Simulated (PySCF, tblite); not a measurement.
# BrH₉NSi₄ radical: geometry, infrared bands and EPR parameters

What infrared bands and EPR parameters should BrH₉NSi₄ radical (`N[Si@H]([SiH3])[SiH2][SiH]Br`) show?

Computed with tblite 0.8.0 and PySCF 2.14.0, with density-fitted response routines of our own, on a single molecule in the gas phase. Atoms count from 0, in the outputs and in this text.

**1. The starting structure**

15 atoms, charge 0, multiplicity 2; geometry from: force field or distance geometry start.

Bonds of the start (Å): N0–Si1 1.79, Si1–Si2 2.23, Si1–Si3 2.24, Si3–Si4 2.24, Si4–Br5 2.27, N0–H6 1.06, N0–H7 1.06, Si1–H8 1.46, Si2–H9 1.46, Si2–H10 1.45, Si2–H11 1.47, Si3–H12 1.48, Si3–H13 1.48, Si4–H14 1.47.

**2. Geometry optimisation with GFN2-xTB**

What the job is given:

```
{"job": {"kind": "relax", "xc": "GFN2-xTB", "basis": "xTB"}, "charge": 0, "multiplicity": 2}
N     -0.998300     2.063800    -0.160900
Si    -0.386100     0.402900    -0.402700
Si    -2.022200    -1.118900    -0.399400
Si     0.961600    -0.155000     1.296300
Si     2.899400    -0.887300     0.444700
Br     3.797600     0.800400    -0.776000
H     -1.508300     2.340000    -1.043400
H     -0.183800     2.721900    -0.004300
H      0.364000     0.323000    -1.652400
H     -2.254200    -1.567700    -1.769100
H     -1.571000    -2.266200     0.369500
H     -3.202600    -0.483000     0.207900
H      1.170700     1.029200     2.161700
H      0.378800    -1.199000     2.160900
H      2.549900    -1.996100    -0.454700
```

Started as:

```
$ OMP_NUM_THREADS=1 python probes_run.py task.json out
```

This one command runs all jobs of the session in turn.

Output:

```text
step      E/eV     max force
  0    -502.66715    1.728
  1    -502.83686    0.901
  2    -502.90525    0.545
  3    -502.93380    0.679
  4    -503.05241    0.695
  5    -503.07189    0.332
  6    -503.09733    0.483
  7    -503.11583    0.574
  8    -503.13000    0.403
  9    -503.13929    0.189
 10    -503.14439    0.198
 11    -503.14910    0.252
 12    -503.15443    0.205
 13    -503.15887    0.219
 14    -503.16301    0.207
 15    -503.16807    0.263
 16    -503.17438    0.257
 17    -503.18068    0.197
 18    -503.18509    0.171
 19    -503.18790    0.152
 20    -503.19056    0.142
 21    -503.19368    0.168
 22    -503.19705    0.149
 23    -503.20016    0.127
 24    -503.20276    0.113
 25    -503.20509    0.128
 26    -503.20790    0.159
 27    -503.21186    0.175
 28    -503.21705    0.228
 29    -503.22255    0.220
 30    -503.22711    0.168
 31    -503.23075    0.145
 32    -503.23403    0.129
 33    -503.23719    0.153
 34    -503.24019    0.150
 35    -503.24282    0.126
 36    -503.24522    0.171
 37    -503.24763    0.200
 38    -503.24980    0.159
 39    -503.25105    0.072
 40    -503.25160    0.060
 41    -503.25211    0.065
 42    -503.25304    0.121
 43    -503.25454    0.170
 44    -503.25643    0.172
 45    -503.25802    0.110
 46    -503.25910    0.069
 47    -503.26005    0.106
 48    -503.26133    0.132
 49    -503.26288    0.148
 50    -503.26427    0.115
 51    -503.26525    0.067
 52    -503.26585    0.071
 53    -503.26628    0.060
 54    -503.26655    0.037
 55    -503.26676    0.045
 56    -503.26700    0.054
 57    -503.26732    0.047
 58    -503.26763    0.045
 59    -503.26782    0.035
 60    -503.26796    0.029
 61    -503.26808    0.031
 62    -503.26819    0.032
 63    -503.26832    0.031
 64    -503.26849    0.034
 65    -503.26879    0.054
 66    -503.26923    0.063
 67    -503.26972    0.054
 68    -503.27004    0.040
 69    -503.27021    0.036
 70    -503.27036    0.037
 71    -503.27067    0.055
 72    -503.27129    0.099
 73    -503.27233    0.135
 74    -503.27358    0.132
 75    -503.27445    0.074
 76    -503.27467    0.055
 77    -503.27503    0.038
 78    -503.27517    0.035
 79    -503.27557    0.041
 80    -503.27597    0.042
 81    -503.27646    0.044
 82    -503.27674    0.033
 83    -503.27686    0.020
 84    -503.27693    0.023
 85    -503.27704    0.025
 86    -503.27720    0.043
 87    -503.27744    0.052
 88    -503.27772    0.045
 89    -503.27797    0.031
 90    -503.27817    0.028
 91    -503.27834    0.027
 92    -503.27845    0.026
 93    -503.27856    0.025
 94    -503.27868    0.027
 95    -503.27912    0.049
 96    -503.27964    0.083
 97    -503.28050    0.105
 98    -503.28120    0.089
 99    -503.28156    0.042
100    -503.28169    0.031
101    -503.28180    0.030
102    -503.28194    0.030
103    -503.28227    0.040
104    -503.28254    0.042
105    -503.28279    0.033
106    -503.28293    0.024
107    -503.28304    0.026
108    -503.28319    0.028
109    -503.28344    0.035
110    -503.28389    0.045
111    -503.28477    0.056
112    -503.28652    0.077
113    -503.28973    0.128
114    -503.29303    0.263
115    -503.29281    0.351
116    -503.30289    0.181
117    -503.30929    0.142
118    -503.31233    0.214
119    -503.31572    0.083
120    -503.31775    0.108
121    -503.32031    0.147
122    -503.32214    0.129
123    -503.32389    0.111
124    -503.32523    0.133
125    -503.32699    0.117
126    -503.32981    0.119
127    -503.33141    0.113
128    -503.33343    0.108
129    -503.33572    0.098
130    -503.33724    0.083
131    -503.33814    0.075
132    -503.33924    0.089
133    -503.34030    0.107
134    -503.34098    0.053
135    -503.34143    0.051
136    -503.34183    0.059
137    -503.34226    0.075
138    -503.34270    0.064
139    -503.34314    0.041
140    -503.34363    0.052
141    -503.34426    0.074
142    -503.34510    0.097
143    -503.34617    0.106
144    -503.34731    0.095
145    -503.34849    0.104
146    -503.34949    0.085
147    -503.35023    0.063
148    -503.35065    0.051
149    -503.35091    0.033
150    -503.35117    0.034
151    -503.35152    0.048
152    -503.35192    0.065
153    -503.35238    0.058
154    -503.35294    0.051
155    -503.35366    0.060
156    -503.35458    0.079
157    -503.35560    0.080
158    -503.35662    0.080
159    -503.35765    0.083
160    -503.35869    0.081
161    -503.35946    0.080
162    -503.35988    0.038
163    -503.36007    0.024
164    -503.36020    0.027
165    -503.36037    0.036
166    -503.36062    0.033
167    -503.36086    0.028
168    -503.36108    0.025
169    -503.36127    0.029
170    -503.36143    0.029
171    -503.36155    0.028
172    -503.36162    0.015
173    -503.36167    0.018
174    -503.36172    0.015
175    -503.36176    0.017
176    -503.36180    0.015
177    -503.36185    0.021
178    -503.36190    0.022
179    -503.36194    0.019
180    -503.36198    0.017
181    -503.36201    0.016
182    -503.36203    0.012
183    -503.36206    0.014
184    -503.36208    0.016
185    -503.36210    0.012
186    -503.36212    0.013
187    -503.36215    0.016
188    -503.36219    0.020
189    -503.36224    0.019
190    -503.36227    0.013
191    -503.36228    0.009
```

Step by step: (not every step is listed)

```
step  energy from step 0 (eV)  largest force (eV/Å)
   0                   0.0000                1.7277
   1                  -0.1697                0.9014
   2                  -0.2381                0.5448
   3                  -0.2667                0.6790
   4                  -0.3853                0.6953
   5                  -0.4047                0.3315
   6                  -0.4302                0.4830
   7                  -0.4487                0.5739
   8                  -0.4629                0.4032
  25                  -0.5379                0.1281
  42                  -0.5859                0.1212
  59                  -0.6007                0.0350
  76                  -0.6075                0.0550
  93                  -0.6114                0.0247
 110                  -0.6167                0.0453
 127                  -0.6643                0.1132
 144                  -0.6802                0.0949
 161                  -0.6923                0.0804
 178                  -0.6947                0.0216
 186                  -0.6950                0.0132
 187                  -0.6950                0.0157
 188                  -0.6950                0.0200
 189                  -0.6951                0.0193
 190                  -0.6951                0.0135
 191                  -0.6951                0.0092
```

Distances of close pairs at the start and the end, largest changes first:

```
   bond  before (Å)  after (Å)  change (Å)
Si1–Si3       2.239      2.331      +0.092
Si1–Si2       2.234      2.316      +0.082
 N0–Si1       1.787      1.726      -0.061
Si3–Si4       2.240      2.299      +0.059
  N0–H7       1.059      1.009      -0.050
  N0–H6       1.056      1.007      -0.049
 Si1–H8       1.460      1.492      +0.032
Si4–Br5       2.268      2.288      +0.020
```

The next job starts from the end point, and lists it.

**3. Harmonic vibrations with GFN2-xTB**

What the job is given:

```
{"job": {"kind": "ir", "xc": "GFN2-xTB", "basis": "xTB"}, "charge": 0, "multiplicity": 2}
N     -0.341386     1.521316    -0.776682
Si    -0.471384    -0.188276    -0.580792
Si    -2.712822    -0.669809    -0.251873
Si     1.031166    -0.597719     1.153315
Si     3.234468     0.039760     1.000519
Br     3.363547     2.012488    -0.151166
H     -1.000396     2.005323    -1.364096
H      0.556934     1.974175    -0.852485
H      0.065187    -0.938357    -1.753364
H     -3.465926    -0.808728    -1.502021
H     -2.833667    -1.944785     0.462238
H     -3.394563     0.346500     0.550780
H      0.602141    -0.010205     2.435865
H      1.176213    -2.035666     1.456570
H      4.186071    -0.698028     0.151280
```

Output:

```text
mode    cm-1     km/mol
  1     -17.9      0.10
  2      25.1      1.75
  3      45.6      3.64
  4      54.8      1.59
  5      72.9      1.46
  6     123.3      8.84
  7     162.1      4.90
  8     180.2      1.53
  9     242.9     23.39
 10     308.6     15.44
 11     328.1      3.45
 12     366.0      2.27
 13     376.6     13.53
 14     431.5     31.27
 15     435.1     20.41
 16     475.5      4.04
 17     509.8     32.84
 18     535.4     84.91
 19     560.5    121.23
 20     589.5    843.00
 21     642.0     51.30
 22     662.9     75.39
 23     699.0    171.04
 24     777.1    736.16
 25     805.0     95.01
 26     808.5     96.18
 27     820.4     94.50
 28     829.6    290.42
 29     885.7    102.35
 30    1537.6     35.53
 31    1982.3    279.04
 32    2108.3    335.15
 33    2130.6    101.27
 34    2149.7    494.94
 35    2227.8    327.40
 36    2228.0    337.76
 37    2252.2    318.19
 38    3453.4      1.71
 39    3495.6      1.53
```

Which atoms move in the most intense modes:

```
cm⁻¹  km/mol                        atoms
 590   843.0            H8 41 %, H12 39 %
 777   736.2  H11 26 %, H10 25 %, H9 19 %
 830   290.4           H13 43 %, H12 42 %
2108   335.1                     H13 94 %
2150   494.9           H14 81 %, H12 16 %
2228   327.4                      H9 93 %
2228   337.8                     H10 93 %
2252   318.2                     H11 96 %
```

**4. EPR parameters: B3LYP/def2-TZVP-core+pcH-1**

Same as in step 3 but for these lines:

```diff
@@ -1,2 +1,2 @@
-{"job": {"kind": "ir", "xc": "GFN2-xTB", "basis": "xTB"}, "charge": 0, "multiplicity": 2}
+{"job": {"kind": "epr", "basis": "pcH-1"}, "charge": 0, "multiplicity": 2}
 N     -0.341386     1.521316    -0.776682
```

With the program's defaults for keys left out, this is: UKS B3LYP, def2-TZVP-core on Br, pcH-1 on H N Si, non-relativistic, mean-field spin-orbit, GIAO.

Output:

```text
UKS, coarse grid
  cycle   1  E = -3792.33390409  |g| = 1.59e+00
  cycle   2  E = -3792.22448552  |g| = 7.59e-01
  cycle   3  E = -3792.26388444  |g| = 6.17e-01
  cycle   4  E = -3792.41816793  |g| = 8.21e-02
  cycle   5  E = -3792.41909782  |g| = 2.70e-02
  cycle   6  E = -3792.41936144  |g| = 5.35e-03
  cycle   7  E = -3792.41937890  |g| = 1.80e-03
  cycle   8  E = -3792.41938143  |g| = 7.46e-04
UKS, final grid
  cycle   1  E = -3792.41940934  |g| = 8.47e-04
  cycle   2  E = -3792.41940889  |g| = 1.25e-03
  cycle   3  E = -3792.41940980  |g| = 7.10e-05
  cycle   4  E = -3792.41940980  |g| = 3.67e-05
  cycle   5  E = -3792.41940980  |g| = 1.26e-05
E = -3792.41940980 Eh   <S^2> = 0.7524 (exact 0.7500)
g shifts (ppm)      1          2          3
  rmc          -159       -159       -159
  gc              7         74         75
  oz_so        -449      26281      45484
  total        -600      26197      45401
hyperfine (MHz)  atom isotope    a_iso     a_fc   dipolar eigenvalues
    0   14N      -0.25      -0.26     -0.16     -0.07      0.24
    1  29Si     -35.45     -35.51    -11.51      5.43      6.08
    2  29Si     -13.79     -13.81     -3.49      1.57      1.92
    3  29Si     -45.42     -45.42    -19.60      8.25     11.35
    4  29Si    -503.54    -501.38   -153.56     74.94     78.62
    5  79Br      24.14      19.73    -94.34    -75.35    169.70
    6    1H       1.05       1.04     -0.74     -0.34      1.08
    7    1H      -0.05      -0.04     -1.41     -0.24      1.64
    8    1H      -0.80      -0.79     -1.30     -0.36      1.65
    9    1H       8.05       8.05     -0.49     -0.11      0.60
   10    1H      -0.84      -0.84     -0.57     -0.25      0.82
   11    1H       0.38       0.37     -0.49     -0.19      0.68
   12    1H       5.45       5.43     -2.80     -1.28      4.07
   13    1H      -1.14      -1.15     -2.62     -1.00      3.62
   14    1H      63.82      63.58     -8.06      1.15      6.91
```

It took 4.1 min on 1 thread of Arm Neoverse V2, shared host; peak memory 1.3 GiB.

Principal g values 2.00172, 2.02852, 2.04772; g(iso) = 2.02599, against 2.00232 for a free electron.

Hyperfine couplings; where a row names several nuclei, a(iso) is their mean (it holds for fast rotation or exchange) and the dipolar term the largest among them:

```
      nuclei  isotope  a(iso) (MHz)  a(iso) (G, at g = 2.0023)  largest dipolar term (MHz)
         Si4     29Si        -503.5                     -179.7                      -153.6
         H14       1H          63.8                       22.8                        -8.1
         Si3     29Si         -45.4                      -16.2                       -19.6
         Si1     29Si         -35.5                      -12.7                       -11.5
         Br5     79Br          24.1                        8.6                       169.7
         Si2     29Si         -13.8                       -4.9                        -3.5
         H12       1H           5.5                        1.9                         4.1
H9, H10, H11       1H           2.5                        0.9                         0.8
         H13       1H          -1.1                       -0.4                         3.6
          H8       1H          -0.8                       -0.3                         1.7
      H6, H7       1H           0.5                        0.2                         1.6
          N0      14N          -0.2                       -0.1                         0.2
```

Mulliken spin populations:

N0 0.00; Si1 0.04; Si2 0.01; Si3 0.05; Si4 0.81; Br5 0.06; H6 0.00; H7 0.00; H8 0.00; H9 0.00; H10 0.00; H11 0.00; H12 0.00; H13 0.00; H14 0.02

In first order the couplings over 0.8 MHz of 1H, 79Br give 128 distinct lines over 53.7 G, if the averaged nuclei exchange fast; the same motion can average rows kept apart here too.

The fields below are evaluated on a grid from the run's orbitals.

ELF in a plane through or near 7 of the atoms.

Ten even steps from ' ' (0.00) to '@' (1.00):
```
                                                        
                                                        
                    ::--::..                            
                  --%%@@@@**          --::              
                  ++@@@@@@%%..      ##@@@@%%--          
        ::--::..  ==@@@@@@%%..    ::@@@@@@@@**          
      ::**##**++==--++==**++::    ::@@@@@@@@++          
    ..==##%%==::##%%..##----**--::--**@@@@**::          
    ..==##++::##::@@::**::##%%******::::..::..          
      ..==----##..@@##==%%@@++::%%@@..##==--::..        
        ..==++====::::--====..  **@@++  ..==--..        
      ::++##**##**::    ..==%%##::::--::::::..          
    ::++##++::::****    ==**++##::    ......            
    ::**%%==++==**##  ==@@@@::####::                    
    ..==##%%****%%++  ==@@%%**@@@@%%..                  
      ::++**####**--  ..**--==@@@@%%::                  
        ..::::::::            ==**::                    
                                                        
                                                        
                                                        
```
The map spans 13.3 Å across and 10.2 Å up, centred on the molecule. Atoms in the plane (x, y in Å): N0 (0.3, -1.7), Si2 (2.8, 0.4), Si3 (-1.1, 1.2), Si4 (-3.3, 0.6), Br5 (-3.5, -1.7), H6 (1.0, -2.4), H7 (-0.6, -2.1).

log10 of the density (e/Å³) in the same plane.

Ten even steps from ' ' (-4.0) to '@' (1.5):
```
                                                        
                  ..........                            
                ..::::--::::..        ....              
          ......::--======--::::....::::::::..          
      ..::::::----==++**++++--::::----====--::::        
    ..::------====++**##**++==------==++++==--::..      
  ..::--====++++++++********====--==++****++==--..      
  ..::--++++********##@@%%**++++++++******++==--::..    
  ..--==++**##@@##****%%##****++++****##**++==--::..    
  ..--==++**%%@@##******************##@@%%**++==::..    
  ..::--++********++++++++****************++++==::..    
  ..--==++**####**++====++**##****++++++++====--::..    
  ::--==**##%%%%##++====**##%%##**==========--::....    
  ::--==**##@@@@##++==++####%%##**++----::::::..        
  ..--==++**####**++==++****####**++--......            
  ..::--==++****++==--==++++++**++==--..                
    ..::----====----::::------==----..                  
      ....::::::::....  ............                    
          ........                                      
                                                        
```
The map spans 13.3 Å across and 10.2 Å up, centred on the molecule. Atoms in the plane (x, y in Å): N0 (0.3, -1.7), Si2 (2.8, 0.4), Si3 (-1.1, 1.2), Si4 (-3.3, 0.6), Br5 (-3.5, -1.7), H6 (1.0, -2.4), H7 (-0.6, -2.1).

On the surface of density 0.002 e/bohr³ the electrostatic potential runs from -0.92 V near N0 to 1.60 V near H6.

The spin density lies nearest to Si4 64 %; Br5 10 %; H14 9 %; Si3 7 %.

**5. Results**

```
                                                                  quantity                    value
                                 strongest single infrared mode (GFN2-xTB)     590 cm⁻¹, 843 km/mol
                                              zero-point energy (GFN2-xTB)            51.9 kcal/mol
                                                            g(iso) (B3LYP)                  2.02599
                                                                      ⟨S²⟩       0.752 (exact 0.75)
                                        largest a(iso) (averaged by class)  29Si on Si4, -503.5 MHz
potential on the surface of density 0.002 e/bohr³, 1st and 99th percentile       -0.92 V and 1.60 V
```

In words: Relaxing lowered the energy by 0.695 eV in 191 steps; the close pair that moved most is Si1–Si3, from 2.239 to 2.331 Å. The lowest mode is slightly imaginary (18i cm⁻¹), a soft motion within the noise of the Hessian, so the minimum is not strictly shown. The strongest single mode, at 590 cm⁻¹, moves mainly H8 and H12. GFN2-xTB is a fitted tight-binding method: band positions and strengths are rough. Its intensities can rank the bands wrongly. Si4 carries the largest spin population, 0.81 e. The isotropic g lies 23.7 ppt above the free-electron value. The hyperfine terms hold no scalar relativity, which the heavier nuclei need. These values are for one conformer; the search (at its own cheap level) found 2 more, at 0.03, 1.51 kcal/mol (those within 0.05 may be mirror or relabelled copies), and measured spectra average over such forms.
